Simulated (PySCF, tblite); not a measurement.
**C₄H₁₀N₂SeSi: geometry, infrared bands and NMR shifts**

Wanted: the infrared bands and NMR shifts of C₄H₁₀N₂SeSi (`C[Si@@]([SeH])(C#N)CCN`), by calculation.

Programs: tblite 0.8.0 and PySCF 2.14.0, with density-fitted response routines of our own. Each step states its level of theory. These are calculated values for one molecule in the gas phase, unless marked as measured. Atoms count from 0, in the outputs and in this text.

## (1) Starting geometry

18 atoms, charge 0, multiplicity 1; geometry from: force field or distance geometry start.

Bonds of the start (Å): C0–Si1 1.88, Si1–Se2 2.30, Si1–C3 1.81, C3–N4 1.15, Si1–C5 1.82, C5–C6 1.49, C6–N7 1.46, C0–H8 1.09, C0–H9 1.13, C0–H10 1.10, Se2–H11 1.54, C5–H12 1.12, C5–H13 1.12, C6–H14 1.11, C6–H15 1.11, N7–H16 1.06, N7–H17 1.06.

## (2) Geometry optimisation with GFN2-xTB

The job: settings as JSON, then the geometry in Å.

```
{"job": {"kind": "relax", "xc": "GFN2-xTB", "basis": "xTB"}, "charge": 0, "multiplicity": 1}
C      1.979000    -0.527900     0.896300
Si     0.929400     0.150300    -0.507400
Se     2.225500     1.807900    -1.427000
C      0.715500    -1.166900    -1.723700
N      0.585500    -2.012000    -2.489500
C     -0.647700     0.904400     0.009200
C     -1.581600     0.052200     0.799700
N     -1.917500    -1.110500    -0.008200
H      1.488500    -1.317200     1.470600
H      2.309400     0.306100     1.578600
H      2.900200    -0.918800     0.430800
H      1.424400     3.123300    -1.533200
H     -1.217600     1.225300    -0.896900
H     -0.451800     1.859000     0.559200
H     -1.198800    -0.221300     1.803700
H     -2.534400     0.600800     0.978200
H     -2.782300    -0.834300    -0.550800
H     -2.234400    -1.914000     0.598700
```

Command:

```console
$ OMP_NUM_THREADS=1 python probes_run.py task.json out
```

One launch serves the whole session: the jobs run in the order shown.

Standard output:

```text
step      E/eV     max force
  0    -662.13411    2.798
  1    -662.35641    4.140
  2    -662.25914    5.304
  3    -662.50255    1.072
  4    -662.53747    0.466
  5    -662.58087    0.963
  6    -662.61487    0.778
  7    -662.64144    0.469
  8    -662.65317    0.303
  9    -662.66204    0.259
 10    -662.67110    0.350
 11    -662.67940    0.338
 12    -662.68686    0.203
 13    -662.69263    0.174
 14    -662.69733    0.205
 15    -662.70335    0.275
 16    -662.70910    0.209
 17    -662.71308    0.162
 18    -662.71630    0.147
 19    -662.71933    0.198
 20    -662.72265    0.208
 21    -662.72619    0.176
 22    -662.72943    0.177
 23    -662.73256    0.170
 24    -662.73629    0.201
 25    -662.74055    0.192
 26    -662.74504    0.184
 27    -662.74991    0.185
 28    -662.75501    0.187
 29    -662.75945    0.179
 30    -662.76243    0.109
 31    -662.76397    0.100
 32    -662.76492    0.110
 33    -662.76584    0.147
 34    -662.76701    0.123
 35    -662.76822    0.089
 36    -662.76977    0.080
 37    -662.77061    0.084
 38    -662.77237    0.107
 39    -662.77362    0.091
 40    -662.77479    0.075
 41    -662.77591    0.079
 42    -662.77744    0.124
 43    -662.77928    0.139
 44    -662.78110    0.129
 45    -662.78250    0.102
 46    -662.78363    0.103
 47    -662.78478    0.084
 48    -662.78580    0.082
 49    -662.78663    0.094
 50    -662.78753    0.100
 51    -662.78870    0.094
 52    -662.79024    0.130
 53    -662.79179    0.120
 54    -662.79300    0.112
 55    -662.79391    0.085
 56    -662.79475    0.079
 57    -662.79574    0.071
 58    -662.79685    0.101
 59    -662.79821    0.116
 60    -662.79969    0.109
 61    -662.80114    0.081
 62    -662.80223    0.066
 63    -662.80300    0.067
 64    -662.80357    0.069
 65    -662.80406    0.073
 66    -662.80454    0.064
 67    -662.80513    0.066
 68    -662.80564    0.072
 69    -662.80601    0.050
 70    -662.80622    0.035
 71    -662.80642    0.038
 72    -662.80671    0.070
 73    -662.80716    0.090
 74    -662.80781    0.087
 75    -662.80869    0.080
 76    -662.81000    0.092
 77    -662.81195    0.139
 78    -662.81436    0.172
 79    -662.81658    0.136
 80    -662.81802    0.106
 81    -662.81786    0.132
 82    -662.81997    0.098
 83    -662.82089    0.085
 84    -662.82256    0.046
 85    -662.82292    0.045
 86    -662.82323    0.035
 87    -662.82349    0.029
 88    -662.82373    0.027
 89    -662.82386    0.025
 90    -662.82393    0.020
 91    -662.82399    0.018
 92    -662.82405    0.017
 93    -662.82410    0.017
 94    -662.82413    0.012
 95    -662.82417    0.016
 96    -662.82422    0.020
 97    -662.82427    0.021
 98    -662.82432    0.019
 99    -662.82438    0.016
100    -662.82444    0.017
101    -662.82448    0.020
102    -662.82451    0.014
103    -662.82453    0.010
```

Hardware: 1 thread of Arm Neoverse V1, shared host.

Relaxation path: (not every step is listed) (the energy doesn't fall at every step)

| step | energy from step 0 (eV) | largest force (eV/Å) |
| --- | --- | --- |
| 0 | 0.0000 | 2.7977 |
| 1 | -0.2223 | 4.1396 |
| 2 | -0.1250 | 5.3044 |
| 3 | -0.3684 | 1.0722 |
| 4 | -0.4034 | 0.4661 |
| 5 | -0.4468 | 0.9628 |
| 6 | -0.4808 | 0.7780 |
| 7 | -0.5073 | 0.4688 |
| 8 | -0.5191 | 0.3030 |
| 17 | -0.5790 | 0.1616 |
| 26 | -0.6109 | 0.1836 |
| 35 | -0.6341 | 0.0889 |
| 44 | -0.6470 | 0.1295 |
| 53 | -0.6577 | 0.1200 |
| 62 | -0.6681 | 0.0660 |
| 71 | -0.6723 | 0.0381 |
| 80 | -0.6839 | 0.1057 |
| 89 | -0.6898 | 0.0252 |
| 98 | -0.6902 | 0.0190 |
| 99 | -0.6903 | 0.0158 |
| 100 | -0.6903 | 0.0168 |
| 101 | -0.6904 | 0.0199 |
| 102 | -0.6904 | 0.0138 |
| 103 | -0.6904 | 0.0096 |

Distances of close pairs at the start and the end, largest changes first:

| bond | before (Å) | after (Å) | change (Å) |
| --- | --- | --- | --- |
| Se2–H11 | 1.544 | 1.434 | -0.110 |
| Si1–C5 | 1.823 | 1.910 | +0.087 |
| Si1–C3 | 1.806 | 1.876 | +0.070 |
| N7–H16 | 1.058 | 1.015 | -0.043 |
| N7–H17 | 1.056 | 1.014 | -0.041 |
| C0–H9 | 1.127 | 1.086 | -0.041 |
| Si1–Se2 | 2.296 | 2.336 | +0.040 |
| C5–H13 | 1.119 | 1.088 | -0.031 |

The final coordinates are the input of the step that follows.

## (3) Vibrational analysis with GFN2-xTB

The job: settings as JSON, then the geometry in Å.

```
{"job": {"kind": "ir", "xc": "GFN2-xTB", "basis": "xTB"}, "charge": 0, "multiplicity": 1}
C      1.778322    -0.682121     0.913423
Si     0.844987     0.211314    -0.474115
Se     2.327544     1.811042    -1.311189
C      0.510012    -0.952365    -1.906876
N      0.301767    -1.634255    -2.802900
C     -0.765917     1.129564    -0.017596
C     -1.578621     0.178286     0.845323
N     -1.375360    -1.158536     0.306964
H      1.213510    -1.529660     1.283794
H      1.973850    -0.006904     1.741688
H      2.736037    -1.040875     0.547184
H      1.320729     2.703624    -1.805758
H     -1.316298     1.375384    -0.926582
H     -0.571921     2.063900     0.505709
H     -1.184374     0.183484     1.864372
H     -2.635650     0.482119     0.888453
H     -1.842441    -1.254659    -0.588498
H     -1.744935    -1.873024     0.924948
```

Standard output:

```text
mode    cm-1     km/mol
  1      59.8      7.90
  2      71.3      2.61
  3      77.8     15.70
  4      81.1      0.81
  5      91.6      6.71
  6     107.8     22.61
  7     115.0      9.47
  8     137.7      5.13
  9     152.6      0.52
 10     209.3      3.98
 11     292.4     73.05
 12     330.3     10.99
 13     344.7     26.15
 14     364.0     43.39
 15     478.3     42.47
 16     572.6      7.40
 17     578.0     30.42
 18     676.1     22.30
 19     766.7     11.84
 20     789.4     83.44
 21     830.5    137.33
 22     838.2     89.35
 23     912.5     61.66
 24     971.4     18.10
 25    1017.3     49.69
 26    1043.4     16.59
 27    1127.9     11.24
 28    1201.7     56.16
 29    1244.0      7.15
 30    1281.5      2.22
 31    1351.8     14.53
 32    1355.1     16.78
 33    1460.6      1.17
 34    1463.1      0.34
 35    1468.7      2.47
 36    1497.2      0.91
 37    1559.4     42.99
 38    2095.1    351.88
 39    2344.5     39.75
 40    2856.3    107.73
 41    2970.0      6.74
 42    2981.9     59.56
 43    3006.5     26.28
 44    3035.6     14.56
 45    3039.9     12.62
 46    3066.1     13.14
 47    3392.7      3.24
 48    3418.4      3.83
```

Which atoms move in the most intense modes:

| cm⁻¹ | km/mol | atoms |
| --- | --- | --- |
| 292 | 73.0 | Si1 33 %, Se2 24 %, C3 20 % |
| 789 | 83.4 | Si1 40 %, C0 30 % |
| 830 | 137.3 | H8 43 %, H9 16 %, C0 16 %, H10 15 % |
| 838 | 89.3 | H10 30 %, H9 23 %, Si1 15 %, C0 13 % |
| 912 | 61.7 | H16 31 %, H14 17 %, H15 15 % |
| 2095 | 351.9 | H11 99 % |
| 2856 | 107.7 | H15 92 % |
| 2982 | 59.6 | H12 70 %, H14 22 % |

## (4) NMR shieldings: PBE0/pcSseg-1

Same as in step 3 but for these lines:

```diff
@@ -1,2 +1,2 @@
-{"job": {"kind": "ir", "xc": "GFN2-xTB", "basis": "xTB"}, "charge": 0, "multiplicity": 1}
+{"job": {"kind": "nmr", "xc": "PBE0", "basis": "pcSseg-1"}, "charge": 0, "multiplicity": 1}
 C      1.778322    -0.682121     0.913423
```

With the program's defaults for keys left out, this is: GIAO PBE0/pcSseg-1 NMR shielding, non-relativistic, gas phase.

Standard output:

```text
coarse grid: 69424 points
cycle   1  E = -2957.9303162477  dE = -3.020e-01  |g| = 8.391e-01  |ddm| = 3.969e+00
cycle   2  E = -2957.8488823471  dE =  8.143e-02  |g| = 8.931e-01  |ddm| = 1.043e+00
cycle   3  E = -2957.9736316520  dE = -1.247e-01  |g| = 4.433e-01  |ddm| = 7.893e-01
cycle   4  E = -2958.0135208668  dE = -3.989e-02  |g| = 9.881e-02  |ddm| = 2.755e-01
cycle   5  E = -2958.0155661229  dE = -2.045e-03  |g| = 2.085e-02  |ddm| = 8.568e-02
cycle   6  E = -2958.0156584240  dE = -9.230e-05  |g| = 5.076e-03  |ddm| = 2.234e-02
cycle   7  E = -2958.0156641267  dE = -5.703e-06  |g| = 1.328e-03  |ddm| = 5.704e-03
final grid: 145536 points
cycle   8  E = -2958.0157015016  dE =  7.559e-08  |g| = 1.625e-03  |ddm| = 3.608e-03
cycle   9  E = -2958.0157010925  dE =  4.090e-07  |g| = 2.116e-03  |ddm| = 3.067e-03
cycle  10  E = -2958.0157020878  dE = -9.953e-07  |g| = 2.288e-04  |ddm| = 1.730e-03
cycle  11  E = -2958.0157020980  dE = -1.022e-08  |g| = 7.373e-05  |ddm| = 1.785e-04
cycle  12  E = -2958.0157020991  dE = -1.097e-09  |g| = 1.203e-05  |ddm| = 4.697e-05
cycle  13  E = -2958.0157020991  dE = -2.456e-11  |g| = 2.426e-06  |ddm| = 1.181e-05
converged SCF energy = -2958.0157020991

GIAO shielding tensors (ppm)
atom      isotropic    diamagn.    paramagn.     s11        s22        s33       span
  0 C      185.380     253.431     -68.051    171.919    186.422    197.798     25.878
  1 Si     366.553     876.968    -510.415    323.995    376.211    399.454     75.458
  2 Se    2142.540    3000.767    -858.227   1982.516   2003.916   2441.187    458.671
  3 C       56.723     263.936    -207.213    -68.206    -53.686    292.061    360.267
  4 N      -83.117     338.778    -421.895   -279.420   -234.058    264.127    543.547
  5 C      157.806     255.620     -97.814    125.072    161.987    186.359     61.287
  6 C      145.814     245.530     -99.716    127.017    145.019    165.406     38.388
  7 N      207.334     319.010    -111.675    190.045    211.705    220.253     30.209
  8 H       30.607      31.308      -0.700     24.662     29.359     37.802     13.140
  9 H       31.184      30.140       1.043     27.298     28.384     37.869     10.571
 10 H       30.843      28.285       2.559     26.053     29.032     37.444     11.391
 11 H       31.432      30.617       0.815     21.350     27.019     45.927     24.577
 12 H       29.983      32.471      -2.488     26.289     29.711     33.949      7.660
 13 H       30.427      32.047      -1.620     25.435     30.184     35.663     10.228
 14 H       28.989      31.253      -2.264     25.737     27.370     33.861      8.124
 15 H       28.265      29.018      -0.752     22.613     26.649     35.534     12.921
 16 H       30.572      33.434      -2.862     25.516     28.747     37.455     11.938
 17 H       30.151      31.566      -1.415     23.732     26.223     40.499     16.768
```

It took 52 s on 1 thread of Arm Neoverse V1, shared host; peak memory 0.92 GiB.

The references, computed at this level on geometries of the same kind, shield at (ppm): 1H TMS 31.72, 13C TMS 186.9, 29Si TMS 349.2, 15N NH3 267.7, 77Se Me2Se 1758. Their shielding less the atom's gives the shift. The references are single molecules in the gas phase, so shifts against H2O, NH3, PH3, H3PO4 or CFCl3 are not on the usual liquid scales and can be off by tens of ppm. Atoms listed in one row are averaged.

| atoms | environment | σ (ppm) | δ (ppm) |
| --- | --- | --- | --- |
| C3 | nitrile carbon | 56.7 | 130.2 |
| C6 | sp3 CH2 bonded to N | 145.8 | 41.1 |
| C5 | sp3 CH2 bonded to Si | 157.8 | 29.1 |
| C0 | methyl carbon bonded to Si | 185.4 | 1.5 |
| H15 | hydrogen on an sp3 CH2 bonded to N | 28.27 | 3.45 |
| H14 | hydrogen on an sp3 CH2 bonded to N | 28.99 | 2.73 |
| H12 | hydrogen on an sp3 CH2 bonded to Si | 29.98 | 1.73 |
| H16, H17 | hydrogen on an amine nitrogen | 30.36 | 1.36 |
| H13 | hydrogen on an sp3 CH2 bonded to Si | 30.43 | 1.29 |
| H8, H9, H10 | hydrogen on a methyl carbon bonded to Si | 30.88 | 0.84 |
| H11 | hydrogen on a selenium bonded to Si | 31.43 | 0.29 |
| Si1 | silicon bonded to 3 C, Se | 366.6 | -17.4 |
| Se2 | selenium bonded to Si, H | 2143 | -384 |
| N4 | nitrile nitrogen | -83.1 | 350.8 |
| N7 | amine nitrogen | 207.3 | 60.4 |

The run also stored atomic charges by several schemes (e):

| atoms | Mulliken | IAO | Hirshfeld | ESP fit |
| --- | --- | --- | --- | --- |
| C0 | -0.60 | -0.71 | -0.21 | -0.53 |
| Si1 | 1.06 | 0.93 | 0.38 | 0.39 |
| Se2 | -0.44 | -0.25 | -0.11 | -0.31 |
| C3 | -0.19 | -0.15 | -0.04 | 0.15 |
| N4 | -0.23 | -0.22 | -0.22 | -0.41 |
| C5 | -0.56 | -0.54 | -0.16 | -0.25 |
| C6 | -0.07 | -0.14 | -0.02 | 0.29 |
| N7 | -0.48 | -0.56 | -0.19 | -0.63 |

Mayer bond orders: C0–Si1 1.01, Si1–Se2 0.92, Si1–C3 0.77, C3–N4 2.92, Si1–C5 0.91, C5–C6 1.03, C6–N7 1.00.

## (5) Summary of results

```
                                                              quantity                                         value
                             strongest single infrared mode (GFN2-xTB)                         2095 cm⁻¹, 352 km/mol
                                          zero-point energy (GFN2-xTB)                                 84.5 kcal/mol
                                13C shifts against TMS (PBE0/pcSseg-1)                    130.2, 41.1, 29.1, 1.5 ppm
1H shifts against TMS (PBE0/pcSseg-1, means over atoms taken as alike)  3.45, 2.73, 1.73, 1.36, 1.29, 0.84, 0.29 ppm
                               29Si shifts against TMS (PBE0/pcSseg-1)                                     -17.4 ppm
                             77Se shifts against Me2Se (PBE0/pcSseg-1)                                      -384 ppm
                                15N shifts against NH3 (PBE0/pcSseg-1)                               350.8, 60.4 ppm
```

What this shows: Relaxing lowered the energy by 0.690 eV in 103 steps; the close pair that moved most is Se2–H11, from 1.544 to 1.434 Å. All 48 modes are real, so the xTB geometry is a minimum. The strongest single mode, at 2095 cm⁻¹, moves mainly H11. Unscaled tight-binding wavenumbers are off by several per cent, some by more. Its intensities can rank the bands wrongly. At PBE0/pcSseg-1: The widest tensor belongs to N4: span 544 ppm, with a paramagnetic part of -422 ppm. Spin-orbit coupling is left out, which matters for shieldings and couplings at and beside the heavy atoms.
